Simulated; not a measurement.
# SiN2: one candidate structure

Where does SiN2 go from the start given, Th2Ag type (I4/mcm, No. 140)?

Program: an electronic-structure code. Level of theory: DFT PBE, scalar-relativistic, plane waves, PAW. These are calculated values, not measurements.

1 further run of the same task is left out (set aside as unsound or not needed).

### 1 The starting structure

Symmetry: I4/mcm, No. 140, tetragonal system. The conventional cell has a = 5.400 Å, b = 5.400 Å, c = 4.157 Å, α = 90.00°, β = 90.00°, γ = 90.00°. Around Si (site symmetry 422) lie 2 Si at 2.08 Å and 8 N at 2.28 Å. N (site symmetry m2m) has 4 Si at 2.28 Å and 3 N at 2.42 to 2.50 Å as nearest neighbours.

Coordinates:

```
Si N
1.0
    -2.69982    2.69982    2.07848
     2.69982   -2.69982    2.07848
     2.69982    2.69982   -2.07848
Si N
2 4
Direct
  0.75000 0.75000 0.00000
  0.25000 0.25000 0.00000
  0.15850 0.65850 0.81700
  0.65850 0.84150 0.50000
  0.84150 0.34150 0.18300
  0.34150 0.15850 0.50000
```

### 2 Quick check of gap, pressure and forces

input.yaml reads:

```yaml
crystal:
  lattice:
    - [-2.6998199149, 2.6998199149, 2.0784807776]
    - [2.6998199149, -2.6998199149, 2.0784807776]
    - [2.6998199149, 2.6998199149, -2.0784807776]
  atoms:
    - { symbol: Si, position: [0.75, 0.75, 0.0] }
    - { symbol: Si, position: [0.25, 0.25, 0.0] }
    - { symbol: "N", position: [0.1585, 0.6585, 0.817] }
    - { symbol: "N", position: [0.6585, 0.8415, 0.5] }
    - { symbol: "N", position: [0.8415, 0.3415, 0.183] }
    - { symbol: "N", position: [0.3415, 0.1585, 0.5] }
basis:
  ecutwfc: 420
kpoints:
  mp_grid: { grid: [6, 6, 6] }
hamiltonian:
  xc: pbe
scf:
  occupations: { method: gaussian, width: 0.1 }
  lower_state_search: "off"
output:
  forces: true
  stress: true
  eigenvalues: true
```

Command:

```bash
$ dft run input.yaml --threads 1 --pin off --max-ram 2560MiB --backend cpu --events-out ev --progress --plain --runs-dir out
```

The program printed, shortened:

```text
[...]
SCF converged after 6 iterations
Free energy (F): -2793.387801 eV
[...]
E sigma→0 (E₀):  -2793.380453 eV
Entropy (-TS):   -0.014695 eV (-2.449 meV/atom)
Fermi energy:    8.267663 eV
[...]
--- Forces (eV/Å), atoms counted from 1 ---
  atom   1  Si     0.00000000     0.00000000     0.00000000
  atom   2  Si     0.00000000     0.00000000     0.00000000
  atom   3  N      0.09868823     0.09868823     0.00000000
  atom   4  N     -0.09868823     0.09868823     0.00000000
  atom   5  N     -0.09868823    -0.09868823     0.00000000
  atom   6  N      0.09868823    -0.09868823     0.00000000
[...]
--- Stress (GPa, compression-positive) ---
      -35.899050      -0.000000       0.000000
       -0.000000     -35.899050      -0.000000
        0.000000       0.000000      33.160076
  P = ⅓ Tr σ = -12.8793 GPa (-128.793 kbar)
--- Band table (eV; the first three rows and the last of 30) ---
  k-point 0: bands = ["-9.2312", "-4.7270", "-3.9424", "-3.9424", "1.1236", "1.3415", "2.2768", "2.2768", "4.2904", "4.2904", "4.8824", "6.2533", "6.4770", "7.1487", "7.4374", "8.9540", "8.9540", "9.9450", "12.0826", "14.7736"]
[...]
```

Run time: 1.1 s. Hardware: 1 thread of Intel Xeon 6975P-C (Granite Rapids), shared host; peak memory 0.36 GiB.

The probe gives pressure -12.9 GPa, largest force 0.14 eV/Å, gap on this mesh none (metal). Stress or forces are large, so a loose relaxation on a coarse mesh comes first.

### 3 Rough relaxation on the coarse mesh

input.yaml: that of step 2 with these lines changed.

```diff
@@ -25 +25,6 @@
   eigenvalues: true
+relax:
+  adjacent_minimum: "off"
+  f_tol: 0.04
+  max_steps: 70
+  cell: { stress_tol: 0.4 }
```

Command:

```bash
$ dft run input.yaml --threads 1 --pin off --max-ram 2560MiB --backend cpu --events-out ev --progress --plain --runs-dir out
```

The program printed:

```text
Warning: RAYON_NUM_THREADS=1 ignored (pool sized by the plan → 1); use --threads N
Engine: dft, x86_64-unknown-linux-gnu
Pseudopotentials: kind: paw
Pseudopotential: Si, paw, valence charge 4, recommended cutoff 420 eV (normal), Si.paw
Pseudopotential: N, paw, valence charge 5, recommended cutoff 420 eV (normal), N.paw
Functional definition: PBE
  parameter kappa = 0.804
  parameter beta = 0.06672455060314922
  exchange = pbe_x(kappa = kappa, mu = beta*pi^2/3)
  correlation = pbe_c(beta = beta)
Crystal: 6 atoms, lattice volume = 60.600 Å³
Basis set: ecut = 420 eV, 1207 PW (Γ), exchange–correlation on 60×60×60 points (8 copies of the dense FFT grid, shifted against one another)
Bands: 20, of which v1, the nominal top of the filled ones, is band 14 counted from 1 (13 counted from 0)
Symmetry: 16 space group operations
Space group: I4/mcm (ITA 140), of the structure as read, at distance tolerance 3.9e-5 Å
k-points: 30 of 216
Non-local potential: Si, projectors of the file, l = 0: 2, l = 1: 2, l = 2: 2
Non-local potential: N, projectors of the file, l = 0: 2, l = 1: 2, l = 2: 1
PAW form: soft (Blöchl's): semilocal exchange-correlation on the pseudo side does not see the compensation charge
PAW one-centre angular grid: Si, 110 points (default); XC on 64 Gauss nodes
PAW one-centre angular grid: N, 110 points (default); XC on 64 Gauss nodes
Initial density: superposition of atomic densities (neutral atoms: chi_scale 0, normalization atom), corrected by the library's trained network
Initial wavefunctions: pseudopotential atomic-orbital guess
Functional: x = pbe(κ = 0.804, μ = 0.2195149727645171), c = pbe(β = 0.06672455060314922)
SCF iter   1: F=—  HF=-2793.392835 eV  |F-HF|=—  |Δ(HF+E_count)|=         —  Δρ=1.15e-2  dr2=2.79e-2  ethr=1.77e-3  ⟨swp⟩=5.8  Hψ=3215  notcnv=0
preconditioner: auto → Kerker (q_TF=auto, 2.399 Å⁻¹)  [metal: Δε(μ)=0.011 eV  Ē_g=9.032 eV  σ=0.100 eV  W_gap=0.06  n_scr=16 (ndim 8)  ℏωp=25.2 eV  f_vac=0.000  D(μ)=3.04/eV (n_scr^D=32)]
SCF iter   2: F=—  HF=-2793.389296 eV  |F-HF|=—  |Δ(HF+E_count)|=   3.54e-3  Δρ=5.70e-3  dr2=7.40e-3  ethr=9.96e-5  ⟨swp⟩=1.0  Hψ=840  notcnv=0
SCF iter   3: F=—  HF=-2793.387837 eV  |F-HF|=—  |Δ(HF+E_count)|=   1.46e-3  Δρ=5.75e-4  dr2=2.17e-4  ethr=2.64e-5  ⟨swp⟩=1.6  Hψ=818  notcnv=0
SCF iter   4: F=—  HF=-2793.387837 eV  |F-HF|=—  |Δ(HF+E_count)|=   2.59e-7  Δρ=2.50e-4  dr2=3.63e-5  ethr=7.75e-7  ⟨swp⟩=1.6  Hψ=706  notcnv=0
SCF iter   5: F=—  HF=-2793.387800 eV  |F-HF|=—  |Δ(HF+E_count)|=   3.72e-5  Δρ=4.27e-5  dr2=9.93e-7  ethr=1.30e-7  ⟨swp⟩=2.2  Hψ=924  notcnv=0
SCF iter   6: F=-2793.387801 eV  HF=-2793.387801 eV  |F-HF|=1.53e-8  |Δ(HF+E_count)|=   3.12e-7  Δρ=9.21e-6  dr2=5.21e-8  ethr=3.57e-10  ⟨swp⟩=8.3  Hψ=3178  notcnv=0
SCF 1 converged in 6 iterations: F = -2793.387801 eV  dr2 = 5.21e-8
relax step   1: F+E_penalty+E_count = -2793.38780054 eV  Δ(F+E_penalty+E_count) = +0.000e0 eV  max|allowed force component| = 9.869e-2 eV/Å  Δτ_max = 0.0000 Å  P = -12.879 GPa  Ω = 60.600 Å³  (6 SCF iters, dr2 threshold 1.00e-7 eV, accepted)
Crystal: 6 atoms, lattice volume = 57.284 Å³
Basis set: ecut = 420 eV, 1127 PW (Γ), exchange–correlation on 60×60×60 points (8 copies of the dense FFT grid, shifted against one another)
Initial density: handed on by an earlier stage of this run
Initial wavefunctions: those handed on with the density
iter 1 solved again at ethr=1.95e-3 eV; its pass at ethr=3.10e-3 eV (dr2=5.45e-1 eV) is discarded
SCF iter   1: F=—  HF=-2795.541903 eV  |F-HF|=—  |Δ(HF+E_count)|=         —  Δρ=3.34e-2  dr2=5.48e-1  ethr=1.95e-3  ⟨swp⟩=1.0  Hψ=4020  notcnv=0
preconditioner: auto → none  [insulator: Δε(μ)=0.107 eV  Ē_g=9.612 eV  σ=0.100 eV  W_gap=0.55  n_scr=12 (ndim 8)  ℏωp=26.0 eV  f_vac=0.000  D(μ)=1.70/eV (n_scr^D=12)  ε∞_Penn≈8.3]
SCF iter   2: F=—  HF=-2795.406396 eV  |F-HF|=—  |Δ(HF+E_count)|=   1.36e-1  Δρ=7.94e-3  dr2=1.50e-2  ethr=1.95e-3  ⟨swp⟩=2.5  Hψ=1074  notcnv=0
SCF iter   3: F=—  HF=-2795.404979 eV  |F-HF|=—  |Δ(HF+E_count)|=   1.42e-3  Δρ=2.77e-3  dr2=1.67e-3  ethr=5.34e-5  ⟨swp⟩=1.6  Hψ=961  notcnv=0  defer=1
SCF iter   4: F=—  HF=-2795.405166 eV  |F-HF|=—  |Δ(HF+E_count)|=   1.86e-4  Δρ=5.48e-4  dr2=7.44e-5  ethr=5.96e-6  ⟨swp⟩=1.0  Hψ=572  notcnv=0  defer=1
SCF iter   5: F=—  HF=-2795.405150 eV  |F-HF|=—  |Δ(HF+E_count)|=   1.53e-5  Δρ=7.80e-5  dr2=2.33e-6  ethr=2.66e-7  ⟨swp⟩=2.4  Hψ=928  notcnv=0  defer=1
SCF iter   6: F=-2795.405151 eV  HF=-2795.405151 eV  |F-HF|=1.39e-9  |Δ(HF+E_count)|=   2.41e-7  Δρ=9.26e-6  dr2=3.99e-8  ethr=2.14e-9  ⟨swp⟩=7.7  Hψ=2866  notcnv=0
SCF 2 converged in 6 iterations: F = -2795.405151 eV  dr2 = 3.99e-8
relax step   2: F+E_penalty+E_count = -2795.40515055 eV  Δ(F+E_penalty+E_count) = -2.017e0 eV  max|allowed force component| = 2.925e-1 eV/Å  Δτ_max = 0.0140 Å  P = -16.680 GPa  Ω = 57.284 Å³  energy of the carried Pulay correction = +1.141e-2 eV  (6 SCF iters, dr2 threshold 6.00e-7 eV, accepted)
Crystal: 6 atoms, lattice volume = 53.517 Å³
Basis set: ecut = 420 eV, 1059 PW (Γ), exchange–correlation on 60×60×60 points (8 copies of the dense FFT grid, shifted against one another)
iter 1 solved again at ethr=1.84e-3 eV; its pass at ethr=3.10e-3 eV (dr2=5.14e-1 eV) is discarded
SCF iter   1: F=—  HF=-2797.774815 eV  |F-HF|=—  |Δ(HF+E_count)|=         —  Δρ=3.76e-2  dr2=5.18e-1  ethr=1.84e-3  ⟨swp⟩=1.0  Hψ=3977  notcnv=0
preconditioner: auto → Kerker (q_TF=auto, 2.449 Å⁻¹)  [metal: Δε(μ)=0.050 eV  Ē_g=10.346 eV  σ=0.100 eV  W_gap=0.27  n_scr=12 (ndim 8)  ℏωp=26.9 eV  f_vac=0.000  D(μ)=1.79/eV (n_scr^D=12)]
SCF iter   2: F=—  HF=-2797.665501 eV  |F-HF|=—  |Δ(HF+E_count)|=   1.09e-1  Δρ=1.71e-2  dr2=1.20e-1  ethr=1.84e-3  ⟨swp⟩=2.0  Hψ=740  notcnv=0
SCF iter   3: F=—  HF=-2797.637185 eV  |F-HF|=—  |Δ(HF+E_count)|=   2.83e-2  Δρ=2.32e-3  dr2=1.07e-3  ethr=4.28e-4  ⟨swp⟩=2.6  Hψ=1102  notcnv=0  defer=3
SCF iter   4: F=—  HF=-2797.637299 eV  |F-HF|=—  |Δ(HF+E_count)|=   1.15e-4  Δρ=4.06e-4  dr2=8.12e-5  ethr=3.84e-6  ⟨swp⟩=2.1  Hψ=1073  notcnv=0  defer=3
SCF iter   5: F=—  HF=-2797.637291 eV  |F-HF|=—  |Δ(HF+E_count)|=   7.85e-6  Δρ=9.83e-5  dr2=3.99e-6  ethr=2.90e-7  ⟨swp⟩=2.2  Hψ=970  notcnv=0  defer=3
SCF iter   6: F=-2797.637291 eV  HF=-2797.637291 eV  |F-HF|=6.82e-8  |Δ(HF+E_count)|=   5.14e-8  Δρ=1.93e-5  dr2=2.02e-7  ethr=2.14e-9  ⟨swp⟩=6.7  Hψ=2773  notcnv=0
SCF 3 converged in 6 iterations: F = -2797.637291 eV  dr2 = 2.02e-7
relax step   3: F+E_penalty+E_count = -2797.63729123 eV  Δ(F+E_penalty+E_count) = -2.232e0 eV  max|allowed force component| = 7.631e-1 eV/Å  Δτ_max = 0.0184 Å  P = -18.832 GPa  Ω = 53.517 Å³  energy of the carried Pulay correction = +2.517e-2 eV  (6 SCF iters, dr2 threshold 6.00e-7 eV, accepted)
[... from here on, the SCF cycles and remarks between the steps are left out ...]
relax step   4: F+E_penalty+E_count = -2800.24650679 eV  Δ(F+E_penalty+E_count) = -2.609e0 eV  max|allowed force component| = 1.485e0 eV/Å  Δτ_max = 0.0333 Å  P = -20.495 GPa  Ω = 49.454 Å³  energy of the carried Pulay correction = +4.108e-2 eV  (6 SCF iters, dr2 threshold 6.00e-7 eV, accepted)
relax step   5: F+E_penalty+E_count = -2802.47452902 eV  Δ(F+E_penalty+E_count) = -2.228e0 eV  max|allowed force component| = 1.962e0 eV/Å  Δτ_max = 0.0516 Å  P = -18.030 GPa  Ω = 46.719 Å³  energy of the carried Pulay correction = +5.247e-2 eV  (6 SCF iters, dr2 threshold 6.00e-7 eV, accepted)
relax step   6: F+E_penalty+E_count = -2804.17762002 eV  Δ(F+E_penalty+E_count) = -1.703e0 eV  max|allowed force component| = 5.979e-1 eV/Å  Δτ_max = 0.1642 Å  P = +10.221 GPa  Ω = 42.016 Å³  energy of the carried Pulay correction = +7.348e-2 eV  (6 SCF iters, dr2 threshold 6.00e-7 eV, accepted)
relax step   7: F+E_penalty+E_count = -2804.28677683 eV  Δ(F+E_penalty+E_count) = -1.092e-1 eV  max|allowed force component| = 2.824e-1 eV/Å  Δτ_max = 0.0427 Å  P = +0.621 GPa  Ω = 43.512 Å³  energy of the carried Pulay correction = +6.659e-2 eV  (6 SCF iters, dr2 threshold 6.00e-7 eV, accepted)
relax step   8: F+E_penalty+E_count = -2804.32024705 eV  Δ(F+E_penalty+E_count) = -3.347e-2 eV  max|allowed force component| = 2.297e-2 eV/Å  Δτ_max = 0.0126 Å  P = +0.340 GPa  Ω = 43.470 Å³  energy of the carried Pulay correction = +6.678e-2 eV  (6 SCF iters, dr2 threshold 6.00e-7 eV, accepted)
relax step   9: F+E_penalty+E_count = -2804.32013118 eV  Δ(F+E_penalty+E_count) = +1.159e-4 eV  max|allowed force component| = 1.131e-3 eV/Å  Δτ_max = 0.0011 Å  P = +0.090 GPa  Ω = 43.527 Å³  energy of the carried Pulay correction = +6.652e-2 eV  (6 SCF iters, dr2 threshold 6.00e-7 eV, accepted)
relax step  10: F+E_penalty+E_count = -2804.41101964 eV  Δ(F+E_penalty+E_count) = -9.089e-2 eV  max|allowed force component| = 1.461e-3 eV/Å  Δτ_max = 0.0000 Å  P = +1.906 GPa  Ω = 43.527 Å³  stress off target by 6.04e0 GPa  SCF on the basis re-selected at this cell (its energy is not comparable with the rows above)  (6 SCF iters)
relax step  11: F+E_penalty+E_count = -2804.41528515 eV  Δ(F+E_penalty+E_count) = -4.266e-3 eV  max|allowed force component| = 3.455e-3 eV/Å  Δτ_max = 0.0010 Å  P = +0.246 GPa  Ω = 43.870 Å³  energy of the carried Pulay correction = -1.809e-3 eV  (4 SCF iters, dr2 threshold 6.00e-7 eV, accepted)
relax step  12: F+E_penalty+E_count = -2804.41510377 eV  Δ(F+E_penalty+E_count) = +1.814e-4 eV  max|allowed force component| = 5.621e-5 eV/Å  Δτ_max = 0.0003 Å  P = +0.010 GPa  Ω = 43.921 Å³  energy of the carried Pulay correction = -2.070e-3 eV  (3 SCF iters, dr2 threshold 6.00e-7 eV, accepted)
iter 1 solved again at ethr=9.20e-8 eV; its pass at ethr=3.10e-3 eV (dr2=2.58e-5 eV) is discarded
SCF iter   1: F=—  HF=-2804.417056 eV  |F-HF|=—  |Δ(HF+E_count)|=         —  Δρ=8.38e-5  dr2=6.31e-7  ethr=9.20e-8  ⟨swp⟩=3.0  Hψ=4722  notcnv=0
preconditioner: auto → Kerker (q_TF=auto, 2.531 Å⁻¹)  [metal: Δε(μ)=0.035 eV  Ē_g=14.431 eV  σ=0.100 eV  W_gap=0.19  n_scr=12 (ndim 8)  ℏωp=29.6 eV  f_vac=0.000  D(μ)=0.39/eV (n_scr^D=0)]
SCF iter   2: F=—  HF=-2804.417060 eV  |F-HF|=—  |Δ(HF+E_count)|=   4.58e-6  Δρ=4.51e-5  dr2=2.00e-7  ethr=2.25e-9  ⟨swp⟩=2.4  Hψ=964  notcnv=0
SCF iter   3: F=—  HF=-2804.417061 eV  |F-HF|=—  |Δ(HF+E_count)|=   2.62e-7  Δρ=5.59e-6  dr2=8.05e-9  ethr=7.16e-10  ⟨swp⟩=2.0  Hψ=1021  notcnv=0
SCF iter   4: F=-2804.417061 eV  HF=-2804.417061 eV  |F-HF|=1.96e-10  |Δ(HF+E_count)|=   1.61e-9  Δρ=1.62e-6  dr2=7.70e-10  ethr=1.37e-11  ⟨swp⟩=5.3  Hψ=2410  notcnv=0
SCF 13 converged in 4 iterations: F = -2804.417061 eV  dr2 = 7.70e-10
relax step  13: F+E_penalty+E_count = -2804.41706073 eV  Δ(F+E_penalty+E_count) = -1.957e-3 eV  max|allowed force component| = 1.192e-4 eV/Å  Δτ_max = 0.0000 Å  P = +0.081 GPa  Ω = 43.921 Å³  stress off target by 1.12e-1 GPa  SCF on the basis re-selected at this cell (its energy is not comparable with the rows above)  (4 SCF iters)
basis re-selected at this cell: Δ(F+E_penalty+E_count) = -1.957e-3 eV, ΔP = +0.070 GPa vs the last step (what re-selecting the basis moved, of the pressure what is left beyond the Pulay correction that the steps carried, after the strain that the cell walked since its last selection, with what the two solves' SCF thresholds leave and, on support functions, any second-order correction that the steps lacked; it is no measure of the basis error at this ecutwfc). This SCF's stress stands 1.12e-1 GPa from its target on what of the cell is left free (relax.cell.stress_tol is 4.00e-1 GPa) and its largest allowed force component is 1.19e-4 eV/Å (relax.f_tol is 4.00e-2 eV/Å): within both
SCF converged after 4 iterations
Free energy (F): -2804.417061 eV
Harris-Foulkes:  -2804.417061 eV  (|F-HF|=1.96e-10)
Internal energy: -2804.415099 eV  (E = F + TS)
E sigma→0 (E₀):  -2804.416080 eV
Entropy (-TS):   -0.001961 eV (-0.327 meV/atom)
Fermi energy:    15.186916 eV
--- Per-component energies (eV) ---
  E_band       = 149.549524
  E_kinetic    = 621.899202
  E_local      = -614.125224  (includes V_loc(G=0)·N_el)
  E_nonlocal   = 227.963607
  E_hartree    = 200.071712
  E_xc         = -355.529780
  E_vxc        = -406.271190  (∫ρ·V_xc dr)
  E_paw        = -1533.116331  (= ΣΔE_a)
  E_vpaw       = -80.060678  (= ΣTr[D̂ρ^β])
  E_aug_tail   = 0.000406  (compensation charges beyond the density's cutoff)
  E_ewald      = -1351.578692
  E_smearing   = -0.001961  (= −TS)
  E_closure    = -0.000000  (closes the sum)
  Σ components = -2804.417061   (vs F -2804.417061, Δ=0.00e0)
--- Forces (eV/Å), atoms counted from 1 ---
  atom   1  Si     0.00000000     0.00000000     0.00000000
  atom   2  Si     0.00000000     0.00000000     0.00000000
  atom   3  N     -0.00011917    -0.00011917     0.00000000
  atom   4  N      0.00011917    -0.00011917    -0.00000000
  atom   5  N      0.00011917     0.00011917     0.00000000
  atom   6  N     -0.00011917     0.00011917     0.00000000
  max |Σ_I F_I| component: 1.56e-17 eV/Å
--- Stress (GPa, compression-positive) ---
        0.065260       0.000000      -0.000000
        0.000000       0.065260       0.000000
       -0.000000       0.000000       0.111510
  P = ⅓ Tr σ = 0.0807 GPa (0.807 kbar)
--- Band table (eV; the first three rows and the last of 30) ---
  k-point 0: bands = ["-8.4059", "-3.9274", "1.9528", "1.9528", "3.9706", "6.1494", "6.8521", "6.8521", "6.9609", "7.2064", "8.8432", "8.8432", "10.0559", "12.3102", "15.1651", "17.5305", "19.9209", "22.9396", "22.9396", "23.3681"]
  k-point 1: bands = ["-8.0852", "-4.2221", "1.1754", "1.4223", "3.8877", "5.8518", "6.0733", "6.3510", "7.9347", "8.1444", "9.6705", "10.1145", "10.5863", "13.9151", "14.0636", "16.9628", "19.7950", "21.8925", "22.4459", "23.0188"]
  k-point 2: bands = ["-7.2389", "-4.7025", "-1.1816", "0.6693", "4.7798", "5.6434", "6.4398", "6.8810", "7.1857", "10.4069", "10.5904", "10.6444", "12.0899", "12.6825", "16.4798", "16.9537", "19.7352", "20.6262", "21.4113", "21.8098"]
  k-point 29: bands = ["-6.1804", "-5.2487", "-0.1035", "-0.1035", "1.6147", "2.9571", "5.9947", "8.3015", "8.3015", "8.7562", "11.2304", "13.2456", "13.2456", "16.1438", "17.9780", "20.0049", "21.3615", "21.3615", "21.8146", "21.8146"]
--- Relaxed structure (11 steps of the walk, 11 accepted, 2 SCFs on fresh bases) ---
  F+E_penalty+E_count = -2804.41706073 eV   max|allowed force component| = 1.192e-4 eV/Å   (the final SCF, on the basis selected at the relaxed cell)
  cell:  # Å, volume = 43.9211 Å³
    - [-2.103384689509168, 2.103384689509168, 2.4818488755977017]
    - [2.103384689509168, -2.103384689509168, 2.4818488755977017]
    - [2.103384689509168, 2.103384689509168, -2.4818488755977017]
  atoms:
    - { symbol: Si, position: [0.75, 0.75, -1.0114875465866073e-18] }
    - { symbol: Si, position: [0.24999999999999997, 0.24999999999999997, -1.0114875465866075e-18] }
    - { symbol: N, position: [0.11737501667683961, 0.6173750166768397, 0.7347500333536793] }
    - { symbol: N, position: [0.6173750166768396, 0.8826249833231604, 0.5] }
    - { symbol: N, position: [0.8826249833231603, 0.3826249833231603, 0.2652499666463207] }
    - { symbol: N, position: [0.3826249833231604, 0.11737501667683957, 0.5] }
```

It took 15 s on 1 thread of Intel Xeon 6975P-C (Granite Rapids), shared host; peak memory 0.38 GiB.

The steps of the relaxation:

```
step  energy from step 1 (eV/cell)  largest force component (eV/Å)  pressure (GPa)  volume (Å³)
   1                        0.0000                          0.0987          -12.88        60.60
   2                       -2.0174                          0.2925          -16.68        57.28
   3                       -4.2495                          0.7631          -18.83        53.52
   4                       -6.8587                          1.4851          -20.50        49.45
   5                       -9.0867                          1.9623          -18.03        46.72
   6                      -10.7898                          0.5979           10.22        42.02
   7                      -10.8990                          0.2824            0.62        43.51
   8                      -10.9324                          0.0230            0.34        43.47
   9                      -10.9323                          0.0011            0.09        43.53
  10                      -11.0232                          0.0015            1.91        43.53
  11                      -11.0275                          0.0035            0.25        43.87
  12                      -11.0273                          0.0001            0.01        43.92
  13                      -11.0293                          0.0001            0.08        43.92
```

Step 1 is the start. Steps 10, 13 each repeat the geometry before them on a plane-wave basis chosen anew, so the energy can jump there without any move.

Lengths and angles in the start's conventional setting:

|  | before | after | change |
| --- | --- | --- | --- |
| a (Å) | 5.400 | 4.207 | -22.1 % |
| b (Å) | 5.400 | 4.207 | -22.1 % |
| c (Å) | 4.157 | 4.964 | +19.4 % |
| volume (Å³/atom) | 10.10 | 7.32 | -27.5 % |
| shortest distance (Å) | 2.078 | 1.397 | -32.8 % |
| space group (0.01 Å) | I4/mcm | I4/mcm | same |

The run keeps the 16 symmetry operations of the start, so it could not have lowered the symmetry.

(Continued in part 2 of 2.)
